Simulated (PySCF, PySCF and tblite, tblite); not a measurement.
# C₇H₉F₃O₂: telling isomers apart by computed NMR

Can the signals of one isomer of C₇H₉F₃O₂ be assigned among several candidates?

Computed with tblite 0.8.0 (tight binding) and PySCF 2.14.0 (DFT, with response routines of our own); each step states its level. Atoms count from 0 throughout.

## 1. The starting structure

21 atoms, charge 0, multiplicity 1; geometry from: MMFF94s geometry. This is the first candidate.

Bonds of the start (Å): C0–H12 1.08, C0–H13 1.09, C0–H14 1.09, C0–O1 1.44, C2–C4 1.50, C2–O3 1.21, C4–C5 1.50, C4–C6 1.35, C5–H15 1.08, C5–H16 1.09, C5–H17 1.10, C6–C7 1.50, C6–C8 1.52, C7–H18 1.10, C7–H19 1.10, C7–H20 1.10, C8–F10 1.37, C8–F11 1.35, C8–F9 1.35, O1–C2 1.35.

## 2. GFN2-xTB relaxation, isomer A, conformer 1

What the job is given:

```
{"job": {"xc": "GFN2-xTB", "basis": "xTB", "kind": "relax"}, "charge": 0, "multiplicity": 1}
C      3.067700    -0.639400     0.490500
O      1.755900    -0.375800    -0.053900
C      1.071500     0.552800     0.646300
O      1.452100     1.216000     1.587900
C     -0.264800     0.748700     0.000200
C     -0.539500     2.181700    -0.368300
C     -1.099100    -0.295800    -0.204100
C     -2.403800    -0.181400    -0.928600
C     -0.838600    -1.702200     0.300700
F     -0.043900    -1.752900     1.394100
F     -2.004500    -2.314400     0.660700
F     -0.284800    -2.476600    -0.658600
H      3.518200    -1.423200    -0.097800
H      3.686800     0.260000     0.425000
H      2.983100    -0.977400     1.528200
H     -0.010700     2.446200    -1.276500
H     -1.597700     2.394000    -0.499500
H     -0.195000     2.853600     0.425700
H     -3.246300    -0.230400    -0.221500
H     -2.509000    -1.008300    -1.641900
H     -2.506700     0.741600    -1.509100
```

Started as:

```bash
> OMP_NUM_THREADS=1 python ens_run.py task.json out
```

The driver reads the study from task.json and runs its stages one after another.

Log:

```text
step      E/eV     max force
  0   -1140.34424    1.510
  1   -1140.40921    0.987
  2   -1140.43742    0.498
  3   -1140.44711    0.254
  4   -1140.45537    0.177
  5   -1140.45983    0.160
  6   -1140.46469    0.123
  7   -1140.46629    0.085
  8   -1140.46770    0.073
  9   -1140.46838    0.061
 10   -1140.46888    0.056
 11   -1140.46929    0.050
 12   -1140.46977    0.053
 13   -1140.47024    0.049
 14   -1140.47066    0.049
 15   -1140.47096    0.041
 16   -1140.47116    0.031
 17   -1140.47116    0.031
 18   -1140.47125    0.027
 19   -1140.47147    0.039
 20   -1140.47155    0.049
 21   -1140.47166    0.026
 22   -1140.47183    0.023
 23   -1140.47194    0.026
 24   -1140.47210    0.029
 25   -1140.47226    0.030
 26   -1140.47244    0.033
 27   -1140.47265    0.039
 28   -1140.47294    0.050
 29   -1140.47332    0.053
 30   -1140.47376    0.059
 31   -1140.47419    0.061
 32   -1140.47464    0.053
 33   -1140.47508    0.047
 34   -1140.47541    0.043
 35   -1140.47560    0.027
 36   -1140.47571    0.028
 37   -1140.47582    0.028
 38   -1140.47598    0.031
 39   -1140.47618    0.037
 40   -1140.47638    0.032
 41   -1140.47655    0.029
 42   -1140.47670    0.040
 43   -1140.47689    0.048
 44   -1140.47711    0.046
 45   -1140.47732    0.026
 46   -1140.47744    0.019
 47   -1140.47752    0.017
 48   -1140.47759    0.022
 49   -1140.47766    0.021
 50   -1140.47772    0.020
 51   -1140.47777    0.016
 52   -1140.47782    0.019
 53   -1140.47789    0.021
 54   -1140.47796    0.022
 55   -1140.47802    0.021
 56   -1140.47807    0.015
 57   -1140.47813    0.017
 58   -1140.47819    0.017
 59   -1140.47826    0.020
 60   -1140.47834    0.020
 61   -1140.47846    0.023
 62   -1140.47864    0.035
 63   -1140.47886    0.037
 64   -1140.47907    0.029
 65   -1140.47925    0.023
 66   -1140.47939    0.026
 67   -1140.47954    0.025
 68   -1140.47968    0.030
 69   -1140.47981    0.030
 70   -1140.47990    0.022
 71   -1140.47999    0.019
 72   -1140.48005    0.021
 73   -1140.48010    0.023
 74   -1140.48015    0.017
 75   -1140.48021    0.016
 76   -1140.48028    0.015
 77   -1140.48032    0.012
 78   -1140.48035    0.011
 79   -1140.48037    0.010
 80   -1140.48039    0.009
 81   -1140.48040    0.010
 82   -1140.48042    0.011
 83   -1140.48044    0.009
 84   -1140.48046    0.013
 85   -1140.48049    0.013
 86   -1140.48054    0.016
 87   -1140.48060    0.021
 88   -1140.48068    0.019
 89   -1140.48076    0.019
 90   -1140.48082    0.018
 91   -1140.48086    0.019
 92   -1140.48089    0.021
 93   -1140.48092    0.019
 94   -1140.48095    0.011
 95   -1140.48097    0.013
 96   -1140.48101    0.016
 97   -1140.48106    0.018
 98   -1140.48112    0.018
 99   -1140.48117    0.014
100   -1140.48121    0.014
101   -1140.48124    0.015
102   -1140.48128    0.015
103   -1140.48131    0.011
104   -1140.48133    0.012
105   -1140.48134    0.008
106   -1140.48135    0.008
107   -1140.48137    0.011
108   -1140.48139    0.011
109   -1140.48141    0.010
110   -1140.48143    0.010
111   -1140.48145    0.010
112   -1140.48147    0.008
113   -1140.48149    0.007
114   -1140.48149    0.006
115   -1140.48150    0.005
116   -1140.48151    0.003
```

Gain 0.137 eV; displacement 0.17 Å root mean square.

## 3. Shieldings, isomer A, conformer 1: PBE0/pcSseg-1

What the job is given:

```
{"job": {"xc": "PBE0", "basis": "pcSseg-1", "kind": "nmr", "pop": true}, "charge": 0, "multiplicity": 1}
C      3.044394    -0.700751     0.568406
O      1.757292    -0.418414     0.033397
C      1.087302     0.586305     0.593839
O      1.524120     1.305819     1.453030
C     -0.264631     0.758314    -0.032831
C     -0.587489     2.178865    -0.377688
C     -1.100049    -0.264633    -0.233927
C     -2.431511    -0.160961    -0.912065
C     -0.778326    -1.660361     0.242322
F     -0.096727    -1.701710     1.397361
F     -1.897440    -2.374267     0.463391
F     -0.069801    -2.370667    -0.653463
H      3.500166    -1.419522    -0.107087
H      3.638144     0.213562     0.626309
H      2.942890    -1.125505     1.568698
H     -0.348918     2.377876    -1.422247
H     -1.637526     2.399771    -0.210037
H      0.018565     2.834124     0.243799
H     -3.234077    -0.141840    -0.174439
H     -2.588595    -1.032629    -1.545073
H     -2.486705     0.733566    -1.522168
```

Log:

```text
coarse grid: 18616 points
cycle   1  E = -720.9303035085  dE =  2.036e+00  |g| = 1.233e+00  |ddm| = 4.263e+00
cycle   2  E = -720.4251784698  dE =  5.051e-01  |g| = 2.113e+00  |ddm| = 2.248e+00
cycle   3  E = -721.1747451508  dE = -7.496e-01  |g| = 3.668e-01  |ddm| = 1.712e+00
cycle   4  E = -721.1990603006  dE = -2.432e-02  |g| = 1.067e-01  |ddm| = 3.261e-01
cycle   5  E = -721.2007912463  dE = -1.731e-03  |g| = 3.041e-02  |ddm| = 7.413e-02
cycle   6  E = -721.2009864486  dE = -1.952e-04  |g| = 7.638e-03  |ddm| = 3.331e-02
cycle   7  E = -721.2009977883  dE = -1.134e-05  |g| = 2.026e-03  |ddm| = 7.711e-03
cycle   8  E = -721.2009985559  dE = -7.676e-07  |g| = 6.150e-04  |ddm| = 2.296e-03
final grid: 184032 points
cycle   9  E = -721.3132225095  dE = -6.352e-05  |g| = 1.384e-02  |ddm| = 4.447e-02
cycle  10  E = -721.3131823891  dE =  4.012e-05  |g| = 2.050e-02  |ddm| = 2.445e-02
cycle  11  E = -721.3132583961  dE = -7.601e-05  |g| = 2.568e-03  |ddm| = 1.522e-02
cycle  12  E = -721.3132595620  dE = -1.166e-06  |g| = 6.419e-04  |ddm| = 1.953e-03
cycle  13  E = -721.3132596251  dE = -6.311e-08  |g| = 2.472e-04  |ddm| = 5.791e-04
cycle  14  E = -721.3132596366  dE = -1.157e-08  |g| = 5.342e-05  |ddm| = 1.944e-04
cycle  15  E = -721.3132596371  dE = -5.027e-10  |g| = 1.673e-05  |ddm| = 6.380e-05
converged SCF energy = -721.3132596371

GIAO shielding tensors (ppm)
atom      isotropic    diamagn.    paramagn.     s11        s22        s33       span
  0 C      133.072     242.780    -109.708    101.822    118.337    179.055     77.233
  1 O      134.632     406.226    -271.594    -49.289    215.417    237.769    287.057
  2 C       10.584     254.018    -243.434    -88.290     45.196     74.846    163.136
  3 O     -101.288     404.095    -505.383   -376.581   -248.960    321.678    698.259
  4 C       42.712     261.028    -218.317    -57.996     45.961    140.170    198.167
  5 C      168.444     245.673     -77.230    154.927    165.661    184.743     29.816
  6 C       47.362     265.518    -218.156    -53.818     58.883    137.020    190.837
  7 C      169.817     244.652     -74.835    160.003    168.407    181.041     21.038
  8 C       53.728     241.884    -188.156     48.043     50.337     62.804     14.760
  9 F      250.052     479.050    -228.998    177.817    243.687    328.651    150.835
 10 F      253.436     471.501    -218.065    179.356    244.890    336.060    156.704
 11 F      238.710     476.946    -238.236    156.355    229.997    329.778    173.423
 12 H       27.912      28.649      -0.737     23.929     26.252     33.556      9.627
 13 H       27.397      28.183      -0.786     23.250     25.515     33.425     10.174
 14 H       27.938      28.938      -1.000     23.596     26.308     33.911     10.316
 15 H       29.831      29.065       0.765     25.778     27.537     36.178     10.400
 16 H       29.786      29.964      -0.177     25.094     29.453     34.813      9.719
 17 H       29.042      29.536      -0.494     23.824     29.068     34.233     10.409
 18 H       29.569      27.724       1.845     25.529     27.095     36.082     10.553
 19 H       29.644      28.016       1.628     24.805     29.172     34.955     10.150
 20 H       29.787      30.150      -0.363     24.775     29.870     34.714      9.939
```

Run time: 41 s. Hardware: 1 thread of AMD EPYC 9B45, shared host; peak memory 1.2 GiB.

In short: HOMO -7.83 eV, LUMO -1.32 eV; dipole 2.29 D.

The fields below are evaluated on a grid from the run's orbitals.

Frontier orbitals at PBE0/pcSseg-1, with the share of their density that lies nearest to each atom:

| orbital | energy (eV) | lies on |
| --- | --- | --- |
| HOMO | -7.83 | C4, C6 about 28 % each; O3 19 % |
| LUMO | -1.32 | C4, C6 about 24 % each; C2 14 %; O3 11 % |

ELF in a plane through or near 7 of the atoms.

Ten even steps from ' ' (0.00) to '@' (1.00):
```
                                                        
                                                        
                            ..                          
                        ..%%@@%%--                      
                        ::@@@@@@**--****::              
                ..::--    @@@@@@**%%@@@@##              
                --++++--  ..**++::@@@@@@##              
        ##%%--  ::++##**--::**%%####%%==                
        %%@@%%::  ::==++++%%..--++                      
        ::++**==..::**::####==%%%%--::--==::..          
        --%%@@%%--==**--....==++::##**##@@%%**..        
        **@@@@@@--..--      **%%++**++%%@@@@%%--        
        ::##%%**      ..--==::==**    --++++--          
            ..        ::::==..::**==::                  
                          ..::++##%%##..                
                              ++%%%%**..                
                              --++==::                  
                                                        
                                                        
                                                        
```
The map spans 12.4 Å across and 10.8 Å up, centred on the molecule. Atoms in the plane (x, y in Å): C2 (-1.1, 0.7), C4 (0.4, 0.7), C6 (1.1, -0.4), C8 (0.4, -1.8), H14 (-3.4, -0.7), H16 (2.0, 2.1), H17 (0.3, 2.8).

On the surface of density 0.002 e/bohr³ the electrostatic potential runs from -1.54 V near O3 to 1.02 V near H20.

## 4. Averages, isomer A: properties at PBE0/pcSseg-1

What the job is given:

```
{"job": {"study": "conf", "smiles": "COC(=O)/C(C)=C(/C)C(F)(F)F", "search": {"seed": 2095, "n_embed": 90, "ff_keep": 18, "window": 2.5, "nmax": 4, "temps": [250, 298.15, 350], "t_ref": 298.15, "order": 0.0005}, "level": {"nmr": {"xc": "PBE0", "basis": "pcSseg-1"}}, "kind": "conf"}, "charge": 0, "multiplicity": 1}
C      3.044394    -0.700751     0.568406
O      1.757292    -0.418414     0.033397
C      1.087302     0.586305     0.593839
O      1.524120     1.305819     1.453030
C     -0.264631     0.758314    -0.032831
C     -0.587489     2.178865    -0.377688
C     -1.100049    -0.264633    -0.233927
C     -2.431511    -0.160961    -0.912065
C     -0.778326    -1.660361     0.242322
F     -0.096727    -1.701710     1.397361
F     -1.897440    -2.374267     0.463391
F     -0.069801    -2.370667    -0.653463
H      3.500166    -1.419522    -0.107087
H      3.638144     0.213562     0.626309
H      2.942890    -1.125505     1.568698
H     -0.348918     2.377876    -1.422247
H     -1.637526     2.399771    -0.210037
H      0.018565     2.834124     0.243799
H     -3.234077    -0.141840    -0.174439
H     -2.588595    -1.032629    -1.545073
H     -2.486705     0.733566    -1.522168
```

Log:

```text
conformer  sym    E(xTB)   E(DFT)   G(298.15 K)  weight  dipole/D
    1     C1      0.000    0.000    0.000   1.0000    2.292

mean shielding (ppm) by class
class atoms           250 K   298.15 K      350 K
  0 C  0            133.072    133.072    133.072
  1 O  1            134.632    134.632    134.632
  2 C  2             10.584     10.584     10.584
  3 O  3           -101.288   -101.288   -101.288
  4 C  4             42.712     42.712     42.712
  5 C  5            168.444    168.444    168.444
  6 C  6             47.362     47.362     47.362
  7 C  7            169.817    169.817    169.817
  8 C  8             53.728     53.728     53.728
  9 F  9,10,11      247.399    247.399    247.399
 10 H  12,13,14      27.749     27.749     27.749
 11 H  15,16,17      29.553     29.553     29.553
 12 H  18,19,20      29.666     29.666     29.666
```

The search (ETKDG and KDG, MMFF94s, GFN2-xTB) embedded 90 structures, kept 2 distinct ones after the force field and 1 after xTB; 1 was carried on (window 2.5 kcal/mol at the search's own energies). Energies: PBE0/pcSseg-1 with D3(BJ).

Conformer by conformer (298 K):

| no. | group | mirror pair | ΔE xTB | ΔE DFT | ΔG | weight (%) | μ (D) | C0–O1–C2–O3 (°) | O1–C2–C4–C5 (°) | A, B, C (GHz) |
| --- | --- | --- | --- | --- | --- | --- | --- | --- | --- | --- |
| 1 | C1 | yes | 0.00 | 0.00 | 0.00 | 100.0 | 2.29 | 4 | -133 | 1.24, 0.85, 0.60 |

Energies in kcal/mol. ΔG holds xTB vibrations and rotation, symmetry numbers and mirror pairs.

Shifts against references run at the same level (19F CFCl3 170.9, 1H TMS 31.72, 17O H2O 336.1, 13C TMS 186.9 ppm of shielding), by class of atoms, at 298 K:

| atoms | environment | average |
| --- | --- | --- |
| C2 | ester carbonyl carbon | 176.3 |
| C4 | α carbon of a C=C–C=O unit | 144.2 |
| C6 | β carbon of a C=C–C=O unit | 139.6 |
| C8 | CF3 carbon | 133.2 |
| C0 | methyl carbon bonded to O | 53.9 |
| C5 | allylic methyl carbon | 18.5 |
| C7 | allylic methyl carbon | 17.1 |
| H12, H13, H14 | hydrogen on a methyl carbon bonded to O | 3.97 |
| H15, H16, H17 | hydrogen on an allylic methyl carbon | 2.16 |
| H18, H19, H20 | hydrogen on an allylic methyl carbon | 2.05 |
| O3 | ester carbonyl oxygen | 437.4 |
| O1 | ester alkoxy oxygen | 201.4 |
| F9, F10, F11 | fluorine of a CF3 group | -76.5 |

Effective distances for nuclear Overhauser effects, ⟨r⁻⁶⟩^(−1/6) over all pairs of two classes (Å): H15···H18 3.00.

(Part 1 of 4 ends here.)
